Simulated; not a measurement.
**PNH4 (SMILES N=[PH3]): CAM-B3LYP/STO-3G**

Aim: the electronic atomisation energy of PNH4 at CAM-B3LYP/STO-3G, from 4 runs. 

The calculation is run with an electronic-structure code.

53 further runs of the same task are left out: 2 that didn't finish, 51 set aside as unsound or not needed.

## Step 1: The molecule

The species is PNH4 (6 atoms), meant as a singlet with charge 0. SMILES: `N=[PH3]`. The coordinates come from a GFN2-xTB relaxation.

Bond lengths: N1–P2 1.541 Å, N1–H3 1.008 Å, P2–H4 1.400 Å, P2–H5 1.400 Å, P2–H6 1.376 Å. Angles: N1–P2–H4 122.7°, N1–P2–H5 122.7°, N1–P2–H6 107.3°, P2–N1–H3 115.5°, H4–P2–H5 97.9°, H4–P2–H6 101.3°, H5–P2–H6 101.2°.

## Step 2: The energy at CAM-B3LYP/STO-3G

File in.yaml:

```yaml
crystal:
  periodic: [false, false, false]
  atoms:
    - {symbol: "N", position_ang: [0.614450, -0.712610, 0.868100]}
    - {symbol: P, position_ang: [-0.156770, 0.225050, -0.081540]}
    - {symbol: H, position_ang: [1.035260, -1.519270, 0.433750]}
    - {symbol: H, position_ang: [-1.299680, -0.179570, -0.781270]}
    - {symbol: H, position_ang: [0.465280, 0.930830, -1.118320]}
    - {symbol: H, position_ang: [-0.658550, 1.255570, 0.679280]}
basis:
  gaussian:
    orbitals: STO-3G
hamiltonian:
  xc: {name: CAM-B3LYP}
accuracy: high
```

Started as:

```bash
dft run in.yaml --threads 1 --pin off --max-ram 2610MiB --events-out events.jsonl --progress --plain --runs-dir runs
```

Log:

```text
Warning: RAYON_NUM_THREADS=1 ignored (pool sized by the plan → 1); use --threads N
Functional definition: CAM-B3LYP
  name "CAM-B3LYP"
  parameter alpha = 0.19
  parameter beta = 0.46
  parameter omega = 0.33/bohr
  parameter ac = 0.81
  exchange = (1 - alpha - beta)*b88_x + beta*b88_x_sr(omega) + alpha*exact_x + beta*exact_x_lr(omega)
  correlation = (1 - ac)*vwn5_c + ac*lyp_c
315 factors; integrals over basis functions are off by at most 1.1e-8 eV
151 factors; integrals over basis functions are off by at most 6.9e-10 eV
mean field evaluation 1: about -10708.7750 eV, gradient 3.4e1 eV
mean field evaluation 2: about -10703.4743 eV, gradient 5.9e1 eV
mean field evaluation 4: about -10713.0293 eV, gradient 7.0e-1 eV
mean field evaluation 8: about -10713.0157 eV, gradient 3.7e-3 eV
mean field evaluation 16: about -10713.0157 eV, gradient 1.4e-8 eV
mean field -10713.01569850 eV, -393.6960653769 hartree, gradient 1.6e-8 eV, S^2 0.000000; 0 other end points of the search recorded, 0 dependent functions left out
reference -10713.01571086 eV, -393.6960658312 hartree; 13, 13 occupied and 5, 5 virtual orbitals, 315 factors
Total energy: -10713.01571086 eV, -393.6960658312 hartree
```

Run time: 1.3 s. Hardware: 1 thread of Intel Xeon Platinum 8259CL at 2.50GHz (Skylake/Cascade Lake), shared host; peak memory 0.11 GiB.

## Step 3: The H atom at the same level

File molecule.yaml:

```yaml
crystal:
  periodic: [false, false, false]
  atoms:
    - {symbol: H, position_ang: [0.000000, 0.000000, 0.000000]}
basis:
  gaussian: {orbitals: STO-3G}
magnetization: {spin_polarized: true, initial_magnetization: 1}
hamiltonian: {xc: {name: CAM-B3LYP}}
accuracy: high
```

Run the same way, it converges to -0.46260 Eh (log not shown).

## Step 4: The N atom at the same level

File input.yaml:

```yaml
crystal:
  periodic: [false, false, false]
  atoms:
    - {symbol: N, position_ang: [0.000000, 0.000000, 0.000000]}
basis:
  gaussian:
    orbitals: STO-3G
hamiltonian:
  xc: {name: CAM-B3LYP}
magnetization:
  spin_polarized: true
  initial_magnetization: 3
accuracy: high
```

Run the same way, it converges to -53.86224 Eh (log not shown).

## Step 5: The P atom at the same level

File job.yaml:

```yaml
crystal:
  periodic: [false, false, false]
  atoms:
    - {symbol: P, position_ang: [0.000000, 0.000000, 0.000000]}
basis:
  gaussian:
    orbitals: STO-3G
magnetization:
  spin_polarized: true
  initial_magnetization: 3
hamiltonian:
  xc: {name: CAM-B3LYP}
accuracy: high
```

Started as:

```bash
dft run job.yaml --threads 1 --pin off --max-ram 2610MiB --events-out events.jsonl --progress --plain --runs-dir runs
```

Log, shortened:

```text
Warning: RAYON_NUM_THREADS=1 ignored (pool sized by the plan → 1); use --threads N
[... 8 set-up lines as earlier in the session ...]
42 factors; integrals over basis functions are off by at most 1.9e-9 eV
29 factors; integrals over basis functions are off by at most 3.9e-10 eV
mean field evaluation 1: about -9179.6114 eV, gradient 2.5e-1 eV
mean field evaluation 2: about -9179.6116 eV, gradient 2.2e-3 eV
mean field evaluation 4: about -9179.6119 eV, gradient 3.8e-6 eV
mean field evaluation 8: about -9179.6119 eV, gradient 1.1e-8 eV
mean field -9179.61194305 eV, -337.3445167427 hartree, gradient 1.1e-8 eV, S^2 3.750000; 0 other end points of the search recorded, 0 dependent functions left out
reference -9179.61195082 eV, -337.3445170281 hartree; 9, 6 occupied and 0, 3 virtual orbitals, 42 factors
Total energy: -9179.61195082 eV, -337.3445170281 hartree
```

It took 0.46 s on 1 thread of Intel Xeon Platinum 8259CL at 2.50GHz (Skylake/Cascade Lake), shared host.

## Step 6: What came out

Level: CAM-B3LYP/STO-3G.

| quantity | value |
| --- | --- |
| molecule: total energy | -393.69607 Eh |
| H atom: total energy | -0.46260 Eh |
| H atom: ⟨S²⟩ | 0.750 |
| N atom: total energy | -53.86224 Eh |
| N atom: ⟨S²⟩ | 3.750 |
| P atom: total energy | -337.34452 Eh |
| P atom: ⟨S²⟩ | 3.750 |
| electronic atomisation energy | 17.386 eV |

Taking the molecule apart into free atoms costs 17.39 eV (401 kcal/mol), before zero-point energy and without spin-orbit coupling. In a minimal basis such a difference can be off by several eV, whatever the method.
